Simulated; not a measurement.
# Ga3AsN2: what a guessed cell relaxes into, part 2 of 4

Where does this trial cell of Ga3AsN2 go when cell and atoms are let free?

DFT PBE, scalar-relativistic, plane waves, PAW.

**3. Coarse relaxation**

input.yaml: that of step 2 with these lines changed.

```diff
@@ -25 +25,6 @@
   eigenvalues: true
+relax:
+  adjacent_minimum: "off"
+  f_tol: 0.04
+  max_steps: 70
+  cell: { stress_tol: 0.4 }
```

Command:

```bash
> dft run input.yaml --threads 1 --pin off --max-ram 2560MiB --backend cpu --events-out ev --progress --plain --runs-dir out
```

Standard output:

```text
Warning: RAYON_NUM_THREADS=1 ignored (pool sized by the plan → 1); use --threads N
basis.fft_grid_basis auto: the FFT boxes are laid along the combinations [[1, 0, 1], [0, 1, 1], [0, 0, 1]] of the cell's own vectors, 3.613, 3.613 and 8.080 Å long. The dense box has 25×25×60 points. Along the cell's own vectors, as sized, it would have 60×60×60, 5.76 times as many. Of the 16 symmetry operations that the crystal satisfies within crystal.symmetry.tolerance (time reversal apart; of a slab, those that keep its plane) the dense box along the cell's own vectors carries 16, and the one as laid loses 12 of those. basis.fft_grid_basis: typed keeps the cell's own vectors: state it where this run's energies or levels are differenced outside the engine with another run's, or held beside a run that keeps those vectors.
Engine: dft, x86_64-unknown-linux-gnu
Pseudopotentials: kind: paw
Pseudopotential: Ga, paw, valence charge 13, recommended cutoff 420 eV (normal), Ga.paw
Pseudopotential: As, paw, valence charge 15, recommended cutoff 420 eV (normal), As.paw
Pseudopotential: N, paw, valence charge 5, recommended cutoff 420 eV (normal), N.paw
Functional definition: PBE
  parameter kappa = 0.804
  parameter beta = 0.06672455060314922
  exchange = pbe_x(kappa = kappa, mu = beta*pi^2/3)
  correlation = pbe_c(beta = beta)
Crystal: 6 atoms, lattice volume = 100.088 Å³
Basis set: ecut = 420 eV, 1933 PW (Γ), FFT grids on a1+a3, a2+a3, a3, exchange–correlation on 50×50×120 points (8 copies of the dense FFT grid, shifted against one another)
Bands: 39, of which v1, the nominal top of the filled ones, is band 32 counted from 1 (31 counted from 0)
Symmetry: 16 space group operations
Space group: I4/mmm (ITA 139), of the structure as read, at distance tolerance 4.6e-5 Å
k-points: 30 of 216
Non-local potential: Ga, projectors of the file, l = 0: 2, l = 1: 2, l = 2: 3, l = 3: 1
Non-local potential: As, projectors of the file, l = 0: 2, l = 1: 2, l = 2: 3, l = 3: 1
Non-local potential: N, projectors of the file, l = 0: 2, l = 1: 2, l = 2: 1
PAW form: soft (Blöchl's): semilocal exchange-correlation on the pseudo side does not see the compensation charge
PAW one-centre angular grid: Ga, 590 points (default); XC on 64 Gauss nodes
PAW one-centre angular grid: As, 590 points (default); XC on 64 Gauss nodes
PAW one-centre angular grid: N, 110 points (default); XC on 64 Gauss nodes
Initial density: superposition of atomic densities (neutral atoms: chi_scale 0, normalization atom), corrected by the library's trained network
Initial wavefunctions: pseudopotential atomic-orbital guess
Functional: x = pbe(κ = 0.804, μ = 0.2195149727645171), c = pbe(β = 0.06672455060314922)
SCF iter   1: F=—  HF=-16968.683052 eV  |F-HF|=—  |Δ(HF+E_count)|=         —  Δρ=3.57e-3  dr2=1.77e-2  ethr=1.77e-3  ⟨swp⟩=5.7  Hψ=4473  notcnv=0
preconditioner: auto → Kerker (q_TF=auto, 2.532 Å⁻¹)  [metal: Δε(μ)=0.048 eV  Ē_g=14.095 eV  σ=0.100 eV  W_gap=0.26  n_scr=26 (ndim 8)  ℏωp=27.3 eV  f_vac=0.000  D(μ)=3.64/eV (n_scr^D=26)]
SCF iter   2: F=—  HF=-16968.679265 eV  |F-HF|=—  |Δ(HF+E_count)|=   3.79e-3  Δρ=2.21e-3  dr2=5.30e-3  ethr=2.77e-5  ⟨swp⟩=1.1  Hψ=1493  notcnv=0
SCF iter   3: F=—  HF=-16968.679052 eV  |F-HF|=—  |Δ(HF+E_count)|=   2.12e-4  Δρ=8.68e-4  dr2=9.72e-4  ethr=8.29e-6  ⟨swp⟩=2.0  Hψ=1921  notcnv=0
SCF iter   4: F=—  HF=-16968.678318 eV  |F-HF|=—  |Δ(HF+E_count)|=   7.34e-4  Δρ=3.37e-4  dr2=1.89e-4  ethr=1.52e-6  ⟨swp⟩=2.0  Hψ=1865  notcnv=0
SCF iter   5: F=—  HF=-16968.678284 eV  |F-HF|=—  |Δ(HF+E_count)|=   3.39e-5  Δρ=1.17e-4  dr2=2.20e-5  ethr=2.95e-7  ⟨swp⟩=2.0  Hψ=2080  notcnv=0
SCF iter   6: F=—  HF=-16968.678264 eV  |F-HF|=—  |Δ(HF+E_count)|=   1.99e-5  Δρ=4.89e-5  dr2=4.21e-6  ethr=3.43e-8  ⟨swp⟩=2.0  Hψ=2079  notcnv=0
SCF iter   7: F=—  HF=-16968.678263 eV  |F-HF|=—  |Δ(HF+E_count)|=   1.38e-6  Δρ=2.27e-5  dr2=1.42e-6  ethr=6.58e-9  ⟨swp⟩=2.0  Hψ=1951  notcnv=0
SCF iter   8: F=—  HF=-16968.678263 eV  |F-HF|=—  |Δ(HF+E_count)|=   7.12e-8  Δρ=1.06e-5  dr2=2.37e-7  ethr=2.22e-9  ⟨swp⟩=2.0  Hψ=1919  notcnv=0
SCF iter   9: F=-16968.678263 eV  HF=-16968.678263 eV  |F-HF|=1.99e-8  |Δ(HF+E_count)|=   7.32e-8  Δρ=5.28e-6  dr2=4.43e-8  ethr=1.56e-10  ⟨swp⟩=7.7  Hψ=4858  notcnv=0
SCF 1 converged in 9 iterations: F = -16968.678263 eV  dr2 = 4.43e-8
relax step   1: F+E_penalty+E_count = -16968.67826253 eV  Δ(F+E_penalty+E_count) = +0.000e0 eV  max|allowed force component| = 1.746e0 eV/Å  Δτ_max = 0.0000 Å  P = -14.340 GPa  Ω = 100.088 Å³  (9 SCF iters, dr2 threshold 1.00e-7 eV, accepted)
Crystal: 6 atoms, lattice volume = 88.375 Å³
Basis set: ecut = 420 eV, 1705 PW (Γ), FFT grids on a1+a3, a2+a3, a3, exchange–correlation on 50×50×120 points (8 copies of the dense FFT grid, shifted against one another)
Initial density: handed on by an earlier stage of this run
Initial wavefunctions: those handed on with the density
iter 1 solved again at ethr=6.56e-4 eV; its pass at ethr=3.10e-3 eV (dr2=4.20e-1 eV) is discarded
SCF iter   1: F=—  HF=-16970.233300 eV  |F-HF|=—  |Δ(HF+E_count)|=         —  Δρ=2.59e-2  dr2=4.21e-1  ethr=6.56e-4  ⟨swp⟩=1.1  Hψ=5427  notcnv=0
preconditioner: auto → Kerker (q_TF=auto, 2.585 Å⁻¹)  [metal: Δε(μ)=0.072 eV  Ē_g=14.780 eV  σ=0.100 eV  W_gap=0.35  n_scr=26 (ndim 8)  ℏωp=29.0 eV  f_vac=0.000  D(μ)=2.41/eV (n_scr^D=20)]
SCF iter   2: F=—  HF=-16970.167970 eV  |F-HF|=—  |Δ(HF+E_count)|=   6.53e-2  Δρ=1.27e-2  dr2=1.08e-1  ethr=6.56e-4  ⟨swp⟩=2.1  Hψ=1362  notcnv=0
SCF iter   3: F=—  HF=-16970.153108 eV  |F-HF|=—  |Δ(HF+E_count)|=   1.49e-2  Δρ=2.09e-3  dr2=2.20e-3  ethr=1.69e-4  ⟨swp⟩=2.1  Hψ=2063  notcnv=0
SCF iter   4: F=—  HF=-16970.151519 eV  |F-HF|=—  |Δ(HF+E_count)|=   1.59e-3  Δρ=1.03e-3  dr2=8.37e-4  ethr=3.44e-6  ⟨swp⟩=2.0  Hψ=1805  notcnv=0
SCF iter   5: F=—  HF=-16970.151663 eV  |F-HF|=—  |Δ(HF+E_count)|=   1.43e-4  Δρ=2.85e-4  dr2=1.01e-4  ethr=1.31e-6  ⟨swp⟩=2.8  Hψ=1844  notcnv=0
SCF iter   6: F=—  HF=-16970.151681 eV  |F-HF|=—  |Δ(HF+E_count)|=   1.88e-5  Δρ=8.00e-5  dr2=1.21e-5  ethr=1.58e-7  ⟨swp⟩=2.0  Hψ=1982  notcnv=0
SCF iter   7: F=—  HF=-16970.151682 eV  |F-HF|=—  |Δ(HF+E_count)|=   5.46e-7  Δρ=5.06e-5  dr2=2.71e-6  ethr=1.89e-8  ⟨swp⟩=2.0  Hψ=1882  notcnv=0
SCF iter   8: F=-16970.151680 eV  HF=-16970.151681 eV  |F-HF|=3.82e-7  |Δ(HF+E_count)|=   1.35e-6  Δρ=1.13e-5  dr2=5.24e-7  ethr=9.37e-10  ⟨swp⟩=3.4  Hψ=5144  notcnv=0
the search or the solves at the SCF's close seem to have found levels that the self-consistency loop had missed (the run counts 1). By its estimate they hold under 1e-12 electrons; where the run keeps them, the occupations were computed again with them
SCF 2 converged in 8 iterations: F = -16970.151680 eV  dr2 = 5.24e-7
relax step   2: F+E_penalty+E_count = -16970.15168015 eV  Δ(F+E_penalty+E_count) = -1.473e0 eV  max|allowed force component| = 1.177e0 eV/Å  Δτ_max = 0.1695 Å  P = -9.480 GPa  Ω = 88.375 Å³  energy of the carried Pulay correction = +1.769e-2 eV  (8 SCF iters, dr2 threshold 6.00e-7 eV, accepted)
Crystal: 6 atoms, lattice volume = 80.207 Å³
Basis set: ecut = 420 eV, 1607 PW (Γ), FFT grids on a1+a3, a2+a3, a3, exchange–correlation on 50×50×120 points (8 copies of the dense FFT grid, shifted against one another)
iter 1 solved again at ethr=1.55e-3 eV; its pass at ethr=3.10e-3 eV (dr2=9.90e-1 eV) is discarded
SCF iter   1: F=—  HF=-16970.888972 eV  |F-HF|=—  |Δ(HF+E_count)|=         —  Δρ=3.40e-2  dr2=9.92e-1  ethr=1.55e-3  ⟨swp⟩=1.1  Hψ=6631  notcnv=0
preconditioner: auto → Resta (q_TF=auto, 2.628 Å⁻¹)  ε∞=4.9  [insulator: Δε(μ)=0.125 eV  Ē_g=15.372 eV  σ=0.100 eV  W_gap=0.61  n_scr=24 (ndim 8)  ℏωp=30.5 eV  f_vac=0.000  D(μ)=0.49/eV (n_scr^D=2)  ε∞_Penn≈4.9]
SCF iter   2: F=—  HF=-16970.722850 eV  |F-HF|=—  |Δ(HF+E_count)|=   1.66e-1  Δρ=1.41e-2  dr2=1.65e-1  ethr=1.55e-3  ⟨swp⟩=2.4  Hψ=1483  notcnv=0
preconditioner: auto → Kerker (q_TF=auto, 2.628 Å⁻¹)  [metal: Δε(μ)=0.090 eV  Ē_g=15.319 eV  σ=0.100 eV  W_gap=0.44  n_scr=24 (ndim 8)  ℏωp=30.5 eV  f_vac=0.000  D(μ)=0.98/eV (n_scr^D=2)]
SCF iter   3: F=—  HF=-16970.702031 eV  |F-HF|=—  |Δ(HF+E_count)|=   2.08e-2  Δρ=2.88e-3  dr2=5.31e-3  ethr=2.58e-4  ⟨swp⟩=2.5  Hψ=2033  notcnv=0  defer=33
SCF iter   4: F=—  HF=-16970.701418 eV  |F-HF|=—  |Δ(HF+E_count)|=   6.13e-4  Δρ=1.44e-3  dr2=2.44e-3  ethr=8.29e-6  ⟨swp⟩=2.1  Hψ=1899  notcnv=0  defer=33
SCF iter   5: F=—  HF=-16970.701272 eV  |F-HF|=—  |Δ(HF+E_count)|=   1.45e-4  Δρ=6.43e-4  dr2=5.85e-4  ethr=3.81e-6  ⟨swp⟩=2.9  Hψ=1987  notcnv=0  defer=33
SCF iter   6: F=—  HF=-16970.701277 eV  |F-HF|=—  |Δ(HF+E_count)|=   4.40e-6  Δρ=3.09e-4  dr2=1.31e-4  ethr=9.15e-7  ⟨swp⟩=2.0  Hψ=1916  notcnv=0  defer=33
SCF iter   7: F=—  HF=-16970.701217 eV  |F-HF|=—  |Δ(HF+E_count)|=   5.98e-5  Δρ=1.11e-4  dr2=3.42e-5  ethr=2.05e-7  ⟨swp⟩=2.0  Hψ=1835  notcnv=0  defer=33
SCF iter   8: F=—  HF=-16970.701213 eV  |F-HF|=—  |Δ(HF+E_count)|=   3.33e-6  Δρ=3.73e-5  dr2=9.27e-7  ethr=5.35e-8  ⟨swp⟩=2.0  Hψ=1267  notcnv=0  defer=33
SCF iter   9: F=-16970.701213 eV  HF=-16970.701213 eV  |F-HF|=1.03e-7  |Δ(HF+E_count)|=   3.37e-9  Δρ=9.25e-6  dr2=1.33e-7  ethr=9.37e-10  ⟨swp⟩=9.9  Hψ=5856  notcnv=0
SCF 3 converged in 9 iterations: F = -16970.701213 eV  dr2 = 1.33e-7
relax step   3: F+E_penalty+E_count = -16970.70121339 eV  Δ(F+E_penalty+E_count) = -5.495e-1 eV  max|allowed force component| = 1.343e0 eV/Å  Δτ_max = 0.1543 Å  P = +4.157 GPa  Ω = 80.207 Å³  energy of the carried Pulay correction = +3.140e-2 eV  (9 SCF iters, dr2 threshold 6.00e-7 eV, accepted)
Crystal: 6 atoms, lattice volume = 82.339 Å³
Basis set: ecut = 420 eV, 1615 PW (Γ), FFT grids on a1+a3, a2+a3, a3, exchange–correlation on 50×50×120 points (8 copies of the dense FFT grid, shifted against one another)
iter 1 solved again at ethr=4.70e-4 eV; its pass at ethr=3.10e-3 eV (dr2=3.01e-1 eV) is discarded
SCF iter   1: F=—  HF=-16970.780554 eV  |F-HF|=—  |Δ(HF+E_count)|=         —  Δρ=1.74e-2  dr2=3.02e-1  ethr=4.70e-4  ⟨swp⟩=1.3  Hψ=5802  notcnv=0
preconditioner: auto → Kerker (q_TF=auto, 2.616 Å⁻¹)  [metal: Δε(μ)=0.019 eV  Ē_g=15.145 eV  σ=0.100 eV  W_gap=0.11  n_scr=24 (ndim 8)  ℏωp=30.1 eV  f_vac=0.000  D(μ)=2.01/eV (n_scr^D=12)]
SCF iter   2: F=—  HF=-16970.742619 eV  |F-HF|=—  |Δ(HF+E_count)|=   3.79e-2  Δρ=8.47e-3  dr2=7.93e-2  ethr=4.70e-4  ⟨swp⟩=2.0  Hψ=1355  notcnv=0
SCF iter   3: F=—  HF=-16970.732445 eV  |F-HF|=—  |Δ(HF+E_count)|=   1.02e-2  Δρ=1.23e-3  dr2=1.51e-3  ethr=1.24e-4  ⟨swp⟩=3.1  Hψ=2151  notcnv=0
SCF iter   4: F=—  HF=-16970.732544 eV  |F-HF|=—  |Δ(HF+E_count)|=   9.98e-5  Δρ=7.60e-4  dr2=4.49e-4  ethr=2.36e-6  ⟨swp⟩=2.0  Hψ=1963  notcnv=0
SCF iter   5: F=—  HF=-16970.732184 eV  |F-HF|=—  |Δ(HF+E_count)|=   3.61e-4  Δρ=2.18e-4  dr2=1.05e-4  ethr=7.01e-7  ⟨swp⟩=2.0  Hψ=1936  notcnv=0
SCF iter   6: F=—  HF=-16970.732187 eV  |F-HF|=—  |Δ(HF+E_count)|=   3.54e-6  Δρ=9.58e-5  dr2=1.59e-5  ethr=1.64e-7  ⟨swp⟩=3.0  Hψ=2007  notcnv=0
SCF iter   7: F=—  HF=-16970.732184 eV  |F-HF|=—  |Δ(HF+E_count)|=   2.79e-6  Δρ=4.42e-5  dr2=4.43e-6  ethr=2.49e-8  ⟨swp⟩=2.1  Hψ=1924  notcnv=0
SCF iter   8: F=—  HF=-16970.732183 eV  |F-HF|=—  |Δ(HF+E_count)|=   1.45e-6  Δρ=2.52e-5  dr2=6.80e-7  ethr=6.92e-9  ⟨swp⟩=2.0  Hψ=1982  notcnv=0
SCF iter   9: F=-16970.732183 eV  HF=-16970.732183 eV  |F-HF|=3.49e-8  |Δ(HF+E_count)|=   1.11e-7  Δρ=7.25e-6  dr2=8.24e-8  ethr=9.37e-10  ⟨swp⟩=7.0  Hψ=5144  notcnv=0
SCF 4 converged in 9 iterations: F = -16970.732183 eV  dr2 = 8.24e-8
relax step   4: F+E_penalty+E_count = -16970.73218275 eV  Δ(F+E_penalty+E_count) = -3.097e-2 eV  max|allowed force component| = 7.234e-1 eV/Å  Δτ_max = 0.0801 Å  P = -2.640 GPa  Ω = 82.339 Å³  energy of the carried Pulay correction = +2.770e-2 eV  (9 SCF iters, dr2 threshold 6.00e-7 eV, accepted)
Crystal: 6 atoms, lattice volume = 81.305 Å³
iter 1 solved again at ethr=7.90e-5 eV; its pass at ethr=3.10e-3 eV (dr2=5.06e-2 eV) is discarded
SCF iter   1: F=—  HF=-16970.807363 eV  |F-HF|=—  |Δ(HF+E_count)|=         —  Δρ=7.28e-3  dr2=5.27e-2  ethr=7.90e-5  ⟨swp⟩=1.5  Hψ=5509  notcnv=0
preconditioner: auto → Kerker (q_TF=auto, 2.622 Å⁻¹)  [metal: Δε(μ)=0.087 eV  Ē_g=15.224 eV  σ=0.100 eV  W_gap=0.45  n_scr=24 (ndim 8)  ℏωp=30.3 eV  f_vac=0.000  D(μ)=1.10/eV (n_scr^D=2)]
SCF iter   2: F=—  HF=-16970.800546 eV  |F-HF|=—  |Δ(HF+E_count)|=   6.82e-3  Δρ=3.54e-3  dr2=1.42e-2  ethr=7.90e-5  ⟨swp⟩=1.1  Hψ=1174  notcnv=0
preconditioner: auto → Resta (q_TF=auto, 2.622 Å⁻¹)  ε∞=5.0  [insulator: Δε(μ)=0.109 eV  Ē_g=15.221 eV  σ=0.100 eV  W_gap=0.55  n_scr=24 (ndim 8)  ℏωp=30.3 eV  f_vac=0.000  D(μ)=1.07/eV (n_scr^D=2)  ε∞_Penn≈5.0]
SCF iter   3: F=—  HF=-16970.798689 eV  |F-HF|=—  |Δ(HF+E_count)|=   1.86e-3  Δρ=5.10e-4  dr2=1.14e-4  ethr=2.22e-5  ⟨swp⟩=2.5  Hψ=1665  notcnv=0
SCF iter   4: F=—  HF=-16970.798772 eV  |F-HF|=—  |Δ(HF+E_count)|=   8.22e-5  Δρ=2.89e-4  dr2=4.31e-5  ethr=1.78e-7  ⟨swp⟩=2.3  Hψ=2115  notcnv=0
SCF iter   5: F=—  HF=-16970.798715 eV  |F-HF|=—  |Δ(HF+E_count)|=   5.67e-5  Δρ=8.80e-5  dr2=5.82e-6  ethr=6.73e-8  ⟨swp⟩=2.2  Hψ=2014  notcnv=0
SCF iter   6: F=—  HF=-16970.798715 eV  |F-HF|=—  |Δ(HF+E_count)|=   1.45e-7  Δρ=2.95e-5  dr2=6.28e-7  ethr=9.09e-9  ⟨swp⟩=2.0  Hψ=1749  notcnv=0
SCF iter   7: F=-16970.798715 eV  HF=-16970.798715 eV  |F-HF|=2.69e-8  |Δ(HF+E_count)|=   4.11e-8  Δρ=9.30e-6  dr2=6.00e-8  ethr=9.37e-10  ⟨swp⟩=6.6  Hψ=5083  notcnv=0
SCF 5 converged in 7 iterations: F = -16970.798715 eV  dr2 = 6.00e-8
relax step   5: F+E_penalty+E_count = -16970.79871486 eV  Δ(F+E_penalty+E_count) = -6.653e-2 eV  max|allowed force component| = 1.627e-2 eV/Å  Δτ_max = 0.0447 Å  P = +0.098 GPa  Ω = 81.305 Å³  energy of the carried Pulay correction = +2.949e-2 eV  (7 SCF iters, dr2 threshold 6.00e-7 eV, accepted)
Basis set: ecut = 420 eV, 1607 PW (Γ), FFT grids on a1+a3, a2+a3, a3, exchange–correlation on 48×48×100 points (8 copies of the dense FFT grid, shifted against one another)
Initial wavefunctions: pseudopotential atomic-orbital guess (no wavefunctions were taken with the density)
iter 1 solved again at ethr=8.44e-8 eV; its pass at ethr=3.10e-3 eV (dr2=5.40e-5 eV) is discarded
SCF iter   1: F=—  HF=-16970.784826 eV  |F-HF|=—  |Δ(HF+E_count)|=         —  Δρ=5.06e-4  dr2=4.45e-5  ethr=8.44e-8  ⟨swp⟩=2.6  Hψ=7256  notcnv=0
preconditioner: auto → Resta (q_TF=auto, 2.622 Å⁻¹)  ε∞=5.0  [insulator: Δε(μ)=0.116 eV  Ē_g=15.221 eV  σ=0.100 eV  W_gap=0.56  n_scr=24 (ndim 8)  ℏωp=30.3 eV  f_vac=0.000  D(μ)=1.03/eV (n_scr^D=2)  ε∞_Penn≈5.0]
SCF iter   2: F=—  HF=-16970.784874 eV  |F-HF|=—  |Δ(HF+E_count)|=   4.83e-5  Δρ=3.54e-4  dr2=3.29e-5  ethr=6.95e-8  ⟨swp⟩=2.0  Hψ=2008  notcnv=0
SCF iter   3: F=—  HF=-16970.784905 eV  |F-HF|=—  |Δ(HF+E_count)|=   3.05e-5  Δρ=7.46e-5  dr2=1.01e-6  ethr=5.13e-8  ⟨swp⟩=2.0  Hψ=1879  notcnv=0
SCF iter   4: F=—  HF=-16970.784905 eV  |F-HF|=—  |Δ(HF+E_count)|=   5.94e-7  Δρ=1.43e-5  dr2=9.63e-8  ethr=1.58e-9  ⟨swp⟩=2.2  Hψ=2058  notcnv=0
SCF iter   5: F=—  HF=-16970.784906 eV  |F-HF|=—  |Δ(HF+E_count)|=   1.27e-7  Δρ=4.27e-6  dr2=5.41e-9  ethr=1.50e-10  ⟨swp⟩=2.0  Hψ=2053  notcnv=0
SCF iter   6: F=-16970.784906 eV  HF=-16970.784906 eV  |F-HF|=1.26e-9  |Δ(HF+E_count)|=   1.08e-8  Δρ=1.84e-6  dr2=7.71e-10  ethr=6.00e-12  ⟨swp⟩=4.8  Hψ=4493  notcnv=0
SCF 6 converged in 6 iterations: F = -16970.784906 eV  dr2 = 7.71e-10
relax step   6: F+E_penalty+E_count = -16970.78490554 eV  Δ(F+E_penalty+E_count) = +1.381e-2 eV  max|allowed force component| = 1.567e-2 eV/Å  Δτ_max = 0.0000 Å  P = -0.133 GPa  Ω = 81.305 Å³  stress off target by 3.43e-1 GPa  SCF on the basis re-selected at this cell (its energy is not comparable with the rows above)  (6 SCF iters)
basis re-selected at this cell: Δ(F+E_penalty+E_count) = +1.381e-2 eV, ΔP = -0.231 GPa vs the last step (what re-selecting the basis moved, of the pressure what is left beyond the Pulay correction that the steps carried, after the strain that the cell walked since its last selection, with what the two solves' SCF thresholds leave and, on support functions, any second-order correction that the steps lacked; it is no measure of the basis error at this ecutwfc). The dense FFT grid was sized anew with the basis: this SCF ran on 24×24×50 points, the steps before it on 25×25×60, so part of this shift can come from that change (see relax.cell in the input reference). This SCF's stress stands 3.43e-1 GPa from its target on what of the cell is left free (relax.cell.stress_tol is 4.00e-1 GPa) and its largest allowed force component is 1.57e-2 eV/Å (relax.f_tol is 4.00e-2 eV/Å): within both
SCF converged after 6 iterations
Free energy (F): -16970.784906 eV
Harris-Foulkes:  -16970.784906 eV  (|F-HF|=1.26e-9)
Internal energy: -16970.779750 eV  (E = F + TS)
E sigma→0 (E₀):  -16970.782328 eV
Entropy (-TS):   -0.005156 eV (-0.859 meV/atom)
Fermi energy:    10.753711 eV
--- Per-component energies (eV) ---
  E_band       = -237.756529
  E_kinetic    = 703.460417
  E_local      = -7093.668576  (includes V_loc(G=0)·N_el)
  E_nonlocal   = 702.211389
  E_hartree    = 3452.365839
  E_xc         = -404.112913
  E_vxc        = -403.024321  (∫ρ·V_xc dr)
  E_paw        = -8062.452069  (= ΣΔE_a)
  E_vpaw       = -1051.467257  (= ΣTr[D̂ρ^β])
  E_aug_tail   = -0.000218  (compensation charges beyond the density's cutoff)
  E_ewald      = -6268.583618
  E_smearing   = -0.005156  (= −TS)
  E_closure    = -0.000000  (closes the sum)
  Σ components = -16970.784906   (vs F -16970.784906, Δ=0.00e0)
--- Forces (eV/Å), atoms counted from 1 ---
  atom   1  Ga     0.00000000     0.00000000    -0.00225099
  atom   2  Ga     0.00000000     0.00000000    -0.00000000
  atom   3  Ga    -0.00000000     0.00000000     0.00225099
  atom   4  As    -0.00000000    -0.00000000     0.00000000
  atom   5  N      0.00000000     0.00000000     0.01567105
  atom   6  N      0.00000000     0.00000000    -0.01567105
  max |Σ_I F_I| component: 3.47e-18 eV/Å
--- Stress (GPa, compression-positive) ---
       -0.027438      -0.000000       0.000000
       -0.000000      -0.027438      -0.000000
        0.000000       0.000000      -0.343445
  P = ⅓ Tr σ = -0.1328 GPa (-1.328 kbar)
--- Band table (eV; the first three rows and the last of 30) ---
  k-point 0: bands = ["-24.7481", "-24.7337", "-24.6905", "-24.6823", "-24.6823", "-4.6067", "-4.3926", "-4.3375", "-4.2335", "-4.2065", "-4.0901", "-4.0901", "-3.6591", "-3.5775", "-3.5727", "-3.5727", "-3.5644", "-3.4865", "-3.4664", "-3.4664", "-3.4480", "-2.0596", "-1.4514", "4.9905", "6.5384", "8.4297", "8.4297", "8.7976", "8.7976", "9.9811", "10.0195", "10.6164", "10.6164", "11.7977", "11.9502", "15.6210", "17.8312", "19.3770", "19.8082"]
  k-point 1: bands = ["-24.7488", "-24.7297", "-24.6887", "-24.6829", "-24.6828", "-4.3812", "-4.3009", "-4.2481", "-4.2024", "-4.1979", "-4.1040", "-4.0985", "-3.6352", "-3.6075", "-3.5932", "-3.5727", "-3.5550", "-3.4973", "-3.4873", "-3.4622", "-3.2303", "-1.6488", "-1.3959", "4.5191", "5.2678", "7.4080", "7.6096", "7.9150", "8.9704", "9.2592", "9.5296", "10.0930", "12.4235", "13.3155", "15.1308", "16.6749", "16.8544", "17.3326", "17.8699"]
  k-point 2: bands = ["-24.7519", "-24.7220", "-24.6857", "-24.6840", "-24.6840", "-4.5250", "-4.2913", "-4.2185", "-4.1258", "-4.1190", "-4.1153", "-4.0600", "-3.6206", "-3.6187", "-3.5890", "-3.5452", "-3.5315", "-3.5251", "-3.4803", "-3.4625", "-2.0745", "-1.2751", "-0.2903", "4.3064", "4.8787", "5.5944", "6.2006", "6.3182", "8.5072", "8.9324", "9.2381", "10.0158", "10.3318", "12.3451", "13.1468", "16.8786", "16.9768", "17.4626", "18.4244"]
  k-point 29: bands = ["-24.7481", "-24.7337", "-24.6905", "-24.6823", "-24.6823", "-4.5481", "-4.2798", "-4.2336", "-4.2297", "-4.2064", "-4.0903", "-4.0903", "-3.6588", "-3.5776", "-3.5754", "-3.5754", "-3.5647", "-3.4864", "-3.4630", "-3.4630", "-3.4565", "-3.1386", "-0.3602", "4.8967", "7.2606", "7.3122", "8.0347", "8.0347", "9.4392", "9.6990", "9.6990", "10.0994", "10.0994", "14.1469", "14.1700", "15.5084", "17.4670", "18.6295", "19.0262"]
--- Relaxed structure (5 steps of the walk, 5 accepted, 1 SCFs on fresh bases) ---
  F+E_penalty+E_count = -16970.78490554 eV   max|allowed force component| = 1.567e-2 eV/Å   (the final SCF, on the basis selected at the relaxed cell)
  cell:  # Å, volume = 81.3050 Å³
    - [-1.708919034631213, 1.708919034631213, 6.960082207501377]
    - [1.708919034631213, -1.708919034631213, 6.960082207501377]
    - [1.708919034631213, 1.708919034631213, -6.960082207501377]
  atoms:
    - { symbol: Ga, position: [0.8158247204964915, 0.8158247204964915, 5.8978558546393235e-33] }
    - { symbol: Ga, position: [0.5, 0.5, -2.2342911884984714e-33] }
    - { symbol: Ga, position: [0.18417527950350848, 0.18417527950350848, 4.045825233899029e-33] }
    - { symbol: As, position: [1.3389861472993781e-18, 1.3389861472993671e-18, -1.0610021994611202e-32] }
    - { symbol: N, position: [0.6754680731463834, 0.6754680731463834, 4.930010813834373e-33] }
    - { symbol: N, position: [0.3245319268536166, 0.3245319268536166, 3.283549082652112e-33] }
```

It took 60 s on 1 thread of Intel Xeon at 2.70GHz, shared host; peak memory 0.46 GiB.

Relaxation path:

```
step  energy from step 1 (eV/cell)  largest force component (eV/Å)  pressure (GPa)  volume (Å³)
   1                        0.0000                          1.7465          -14.34       100.09
   2                       -1.4734                          1.1774           -9.48        88.38
   3                       -2.0229                          1.3428            4.16        80.21
   4                       -2.0539                          0.7234           -2.64        82.34
   5                       -2.1205                          0.0163            0.10        81.31
   6                       -2.1066                          0.0157           -0.13        81.31
```

Step 1 is the start. Step 6 repeats the geometry before it on a plane-wave basis chosen anew for that cell, so its energy need not be comparable with the rows above.

Lengths and angles in the start's conventional setting:

|  | before | after | change |
| --- | --- | --- | --- |
| a (Å) | 3.613 | 3.418 | -5.4 % |
| b (Å) | 3.613 | 3.418 | -5.4 % |
| c (Å) | 15.331 | 13.920 | -9.2 % |
| volume (Å³/atom) | 16.68 | 13.55 | -18.8 % |
| shortest distance (Å) | 2.555 | 1.954 | -23.5 % |
| space group (0.01 Å) | I4/mmm | I4/mmm | same |

Forces and stress were held to the start's 16 operations: a distortion of lower symmetry was not tested.

(Part 2 of 4 ends here.)
